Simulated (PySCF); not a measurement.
# C₅H₉NO₂: NMR shifts in gas and solvents, part 2 of 2

PySCF 2.14.0. Atoms count from 0. Earlier steps stand in the parts before.

### Step 7. Shielding tensors: WP04/pcSseg-2 in chloroform

What the job is given:

```
{"job": {"kind": "nmr", "xc": "WP04", "basis": "pcSseg-2", "pop": false, "solvent": "chloroform"}, "charge": 0, "multiplicity": 1}
O      1.365709     0.899796    -1.763180
N      1.837184     0.649168    -0.675957
O      3.017630     0.655962    -0.409658
C      0.892727     0.244323     0.424335
C      0.384390    -1.176718     0.130851
C     -0.989038    -0.975368    -0.496604
C     -1.550522     0.199225     0.294847
C     -0.352224     1.140254     0.462500
H      1.506169     0.291636     1.319938
H      0.285610    -1.695699     1.088267
H      1.082865    -1.751295    -0.479235
H     -0.881929    -0.703794    -1.549565
H     -1.609961    -1.871176    -0.439401
H     -2.392770     0.688342    -0.196493
H     -1.899651    -0.147265     1.272671
H     -0.391278     1.719870     1.385262
H     -0.306562     1.842473    -0.370480
```

With the program's defaults for keys left out, this is: GIAO WP04/pcSseg-2 NMR shielding, non-relativistic, IEF-PCM chloroform.

Log:

```text
coarse grid: 14248 points
cycle   1  E = -409.8737077349  dE =  1.340e+00  |g| = 1.472e+00  |ddm| = 2.755e+00
cycle   2  E = -408.9769922524  dE =  8.967e-01  |g| = 2.740e+00  |ddm| = 2.079e+00
cycle   3  E = -410.2381510414  dE = -1.261e+00  |g| = 2.505e-01  |ddm| = 1.490e+00
cycle   4  E = -410.2456338226  dE = -7.483e-03  |g| = 1.784e-01  |ddm| = 3.051e-01
cycle   5  E = -410.2500689773  dE = -4.435e-03  |g| = 1.072e-01  |ddm| = 1.315e-01
cycle   6  E = -410.2521242647  dE = -2.055e-03  |g| = 2.263e-02  |ddm| = 6.214e-02
cycle   7  E = -410.2522249052  dE = -1.006e-04  |g| = 4.587e-03  |ddm| = 1.612e-02
cycle   8  E = -410.2522290882  dE = -4.183e-06  |g| = 8.158e-04  |ddm| = 3.553e-03
final grid: 137800 points
cycle   9  E = -410.2627342460  dE = -2.403e-04  |g| = 1.126e-02  |ddm| = 1.255e-01
cycle  10  E = -410.2626826801  dE =  5.157e-05  |g| = 1.975e-02  |ddm| = 1.945e-02
cycle  11  E = -410.2627600385  dE = -7.736e-05  |g| = 2.868e-03  |ddm| = 1.207e-02
cycle  12  E = -410.2627612374  dE = -1.199e-06  |g| = 1.293e-03  |ddm| = 2.043e-03
cycle  13  E = -410.2627613908  dE = -1.534e-07  |g| = 9.638e-04  |ddm| = 9.762e-04
cycle  14  E = -410.2627615617  dE = -1.709e-07  |g| = 1.444e-04  |ddm| = 5.228e-04
cycle  15  E = -410.2627615655  dE = -3.841e-09  |g| = 3.190e-05  |ddm| = 1.047e-04
cycle  16  E = -410.2627615657  dE = -2.060e-10  |g| = 5.379e-06  |ddm| = 2.410e-05
converged SCF energy = -410.2627615657

GIAO shielding tensors (ppm)
atom      isotropic    diamagn.    paramagn.     s11        s22        s33       span
  0 O     -327.521     396.343    -723.863   -699.260   -451.417    168.115    867.375
  1 N     -204.593     309.781    -514.374   -344.447   -300.396     31.066    375.513
  2 O     -356.086     393.038    -749.124   -745.117   -439.824    116.682    861.800
  3 C       74.756     248.948    -174.192     39.814     58.775    125.680     85.867
  4 C      130.332     245.139    -114.807    102.233    137.508    151.256     49.023
  5 C      141.985     244.123    -102.137    117.365    152.143    156.448     39.083
  6 C      141.110     242.992    -101.882    113.346    150.634    159.350     46.004
  7 C      135.717     245.232    -109.516    108.031    139.679    159.441     51.409
  8 H       26.809      31.008      -4.200     24.313     25.749     30.364      6.051
  9 H       29.834      31.505      -1.671     25.198     28.385     35.920     10.722
 10 H       29.760      30.459      -0.699     25.998     28.023     35.258      9.260
 11 H       29.867      32.329      -2.462     26.597     27.412     35.593      8.996
 12 H       30.121      29.309       0.812     26.035     27.504     36.825     10.789
 13 H       29.864      29.333       0.531     25.929     27.394     36.269     10.341
 14 H       30.300      30.875      -0.576     25.996     28.303     36.600     10.604
 15 H       29.610      30.136      -0.525     25.077     28.002     35.751     10.673
 16 H       29.477      32.161      -2.684     26.345     27.492     34.593      8.248
```

It took 3.4 min on 2 threads of Intel Xeon at 2.50GHz, shared host; peak memory 2.9 GiB.

Key values: δ C3 100.3, C4 42.1, C5 33.6, O2 679.5, H8 5.06, H10 2.25 ppm (means over like atoms).

### Step 8. NMR shieldings: wB97X-D/pcSseg-2 in chloroform

The job, as its differences from that of step 7:

```diff
@@ -1,2 +1,2 @@
-{"job": {"kind": "nmr", "xc": "WP04", "basis": "pcSseg-2", "pop": false, "solvent": "chloroform"}, "charge": 0, "multiplicity": 1}
+{"job": {"kind": "nmr", "xc": "wB97X-D", "basis": "pcSseg-2", "pop": false, "solvent": "chloroform"}, "charge": 0, "multiplicity": 1}
 O      1.365709     0.899796    -1.763180
```

Level: GIAO wB97X-D/pcSseg-2 NMR shielding, non-relativistic, IEF-PCM chloroform.

Log:

```text
coarse grid: 14248 points
cycle   1  E = -400.8313104415  dE =  1.775e+00  |g| = 1.214e+00  |ddm| = 2.823e+00
cycle   2  E = -400.6013615751  dE =  2.299e-01  |g| = 1.788e+00  |ddm| = 1.344e+00
cycle   3  E = -401.0932876539  dE = -4.919e-01  |g| = 6.710e-02  |ddm| = 8.083e-01
cycle   4  E = -401.0940617265  dE = -7.741e-04  |g| = 3.289e-02  |ddm| = 6.719e-02
cycle   5  E = -401.0942922430  dE = -2.305e-04  |g| = 8.920e-03  |ddm| = 3.468e-02
cycle   6  E = -401.0943141878  dE = -2.194e-05  |g| = 2.730e-03  |ddm| = 9.165e-03
cycle   7  E = -401.0943160227  dE = -1.835e-06  |g| = 1.860e-03  |ddm| = 3.481e-03
final grid: 137800 points
cycle   8  E = -401.0946716622  dE = -3.532e-04  |g| = 7.802e-03  |ddm| = 1.010e-01
cycle   9  E = -401.0946722279  dE = -5.657e-07  |g| = 8.431e-03  |ddm| = 1.572e-02
cycle  10  E = -401.0946850809  dE = -1.285e-05  |g| = 1.816e-03  |ddm| = 5.386e-03
cycle  11  E = -401.0946854864  dE = -4.055e-07  |g| = 9.582e-04  |ddm| = 1.486e-03
cycle  12  E = -401.0946856564  dE = -1.700e-07  |g| = 2.753e-04  |ddm| = 7.437e-04
cycle  13  E = -401.0946856684  dE = -1.196e-08  |g| = 5.268e-05  |ddm| = 1.744e-04
cycle  14  E = -401.0946856692  dE = -7.736e-10  |g| = 2.252e-05  |ddm| = 7.764e-05
converged SCF energy = -401.0946856692

GIAO shielding tensors (ppm)
atom      isotropic    diamagn.    paramagn.     s11        s22        s33       span
  0 O     -297.361     394.715    -692.077   -652.920   -424.268    185.104    838.024
  1 N     -195.319     308.435    -503.754   -340.839   -296.741     51.624    392.463
  2 O     -330.813     391.708    -722.521   -706.821   -414.143    128.523    835.344
  3 C       91.238     249.562    -158.324     58.942     72.932    141.841     82.899
  4 C      145.238     244.381     -99.143    118.243    153.658    163.811     45.568
  5 C      156.699     243.734     -87.035    132.999    166.521    170.576     37.577
  6 C      155.664     242.514     -86.850    128.142    164.558    174.293     46.151
  7 C      150.980     244.695     -93.714    124.439    155.235    173.267     48.827
  8 H       26.549      31.859      -5.310     23.760     25.304     30.582      6.822
  9 H       29.625      30.945      -1.321     24.541     27.975     36.357     11.816
 10 H       29.553      29.882      -0.329     25.428     27.566     35.666     10.238
 11 H       29.648      31.523      -1.875     25.993     26.955     35.996     10.002
 12 H       29.857      29.105       0.752     25.327     27.016     37.227     11.900
 13 H       29.568      28.934       0.634     25.201     26.894     36.610     11.410
 14 H       30.090      30.309      -0.219     25.306     27.900     37.065     11.759
 15 H       29.354      29.718      -0.364     24.364     27.537     36.160     11.796
 16 H       29.280      31.511      -2.232     25.785     27.019     35.034      9.249
```

Run time: 3.9 min. Hardware: 2 threads of Intel Xeon at 2.50GHz, shared host; peak memory 2.9 GiB.

In short: δ C3 95.9, C4 39.0, C5 30.9, O2 666.0, H8 5.07, H10 2.20 ppm (means over like atoms).

### Step 9. Side by side: NMR shifts

Shifts (ppm) of some atoms, chosen among heavy atoms and hydrogens apart, means over like atoms, with basis size and wall time:

```
                           run     C3    C4    H8    H9     O2     O0     N1  functions     time
                 PBE0/pcSseg-2   92.0  38.1  4.93  1.99  678.0  631.0  443.6        414  3.9 min
                  KT3/pcSseg-2   89.1  38.9  4.95  2.07  629.3  585.5  404.4        414  4.1 min
              wB97X-D/pcSseg-2   92.9  37.7  4.86  1.94  681.5  635.1  449.2        414  5.1 min
                B97-2/pcSseg-2   91.1  38.1  4.90  1.99  666.5  621.1  434.3        414  3.9 min
   WP04/pcSseg-2 in chloroform  100.3  42.1  5.06  2.15  679.5  650.9  454.6        414  3.4 min
wB97X-D/pcSseg-2 in chloroform   95.9  39.0  5.07  2.12  666.0  632.5  459.9        414  3.9 min
                      measured   87.0  32.6     –     –      –      –      –          –        –
```

Measured: solution, not stated per compound (mostly CDCl3 or CCl4); Pretsch, Buehlmann, Badertscher, Structure Determination of Organic Compounds, 4th ed. (2009).

### Step 10. What came out

What follows sums up all 2 parts.

| quantity | value |
| --- | --- |
| point group | C1 |
| rotational constants (main isotopes) | 4.13, 1.53, 1.47 GHz |
| 13C shifts against TMS (PBE0/pcSseg-2, means over atoms taken as alike) | 92.0, 38.1, 30.5 ppm |
| 1H shifts against TMS (PBE0/pcSseg-2, means over atoms taken as alike) | 4.93, 2.26, 2.09, 1.99, 1.59 ppm |
| 17O shifts against H2O (PBE0/pcSseg-2) | 678.0, 631.0 ppm |
| 15N shifts against NH3 (PBE0/pcSseg-2) | 443.6 ppm |
| measured, and computed on the same scale | C3 δ 87.0, 92.0; C4 δ 32.6, 38.1; C5 δ 24.8, 30.5 ppm |
| range of the shift of O2 (wB97X-D/pcSseg-2 runs) | 666.0 to 681.5 ppm |

What this shows: The optimisation took 10 steps and gained 0.158 eV; among the close pairs (by a distance rule), N1–C3 changed most, from 1.453 to 1.506 Å. No frequency check was run at this level, so the end point may be a saddle. H8 (hydrogen on an sp3 CH bonded to N) lies farthest downfield among hydrogen, at 4.93 ppm; its carbon carries N, hence the downfield position. Against the measured 13C shifts the unscaled results are off by 5.4 ppm on average (signed mean +5.4, 3 signals). Vibration, temperature and solvent are missing from the calculation, and it holds one conformer, so part of the miss against the measured shifts is not the functional's. At one level, wB97X-D/pcSseg-2: In ppm, O2 moves most: its shift spreads over 15.6 ppm, from 666.0 (wB97X-D/pcSseg-2 in chloroform) to 681.5 (wB97X-D/pcSseg-2).
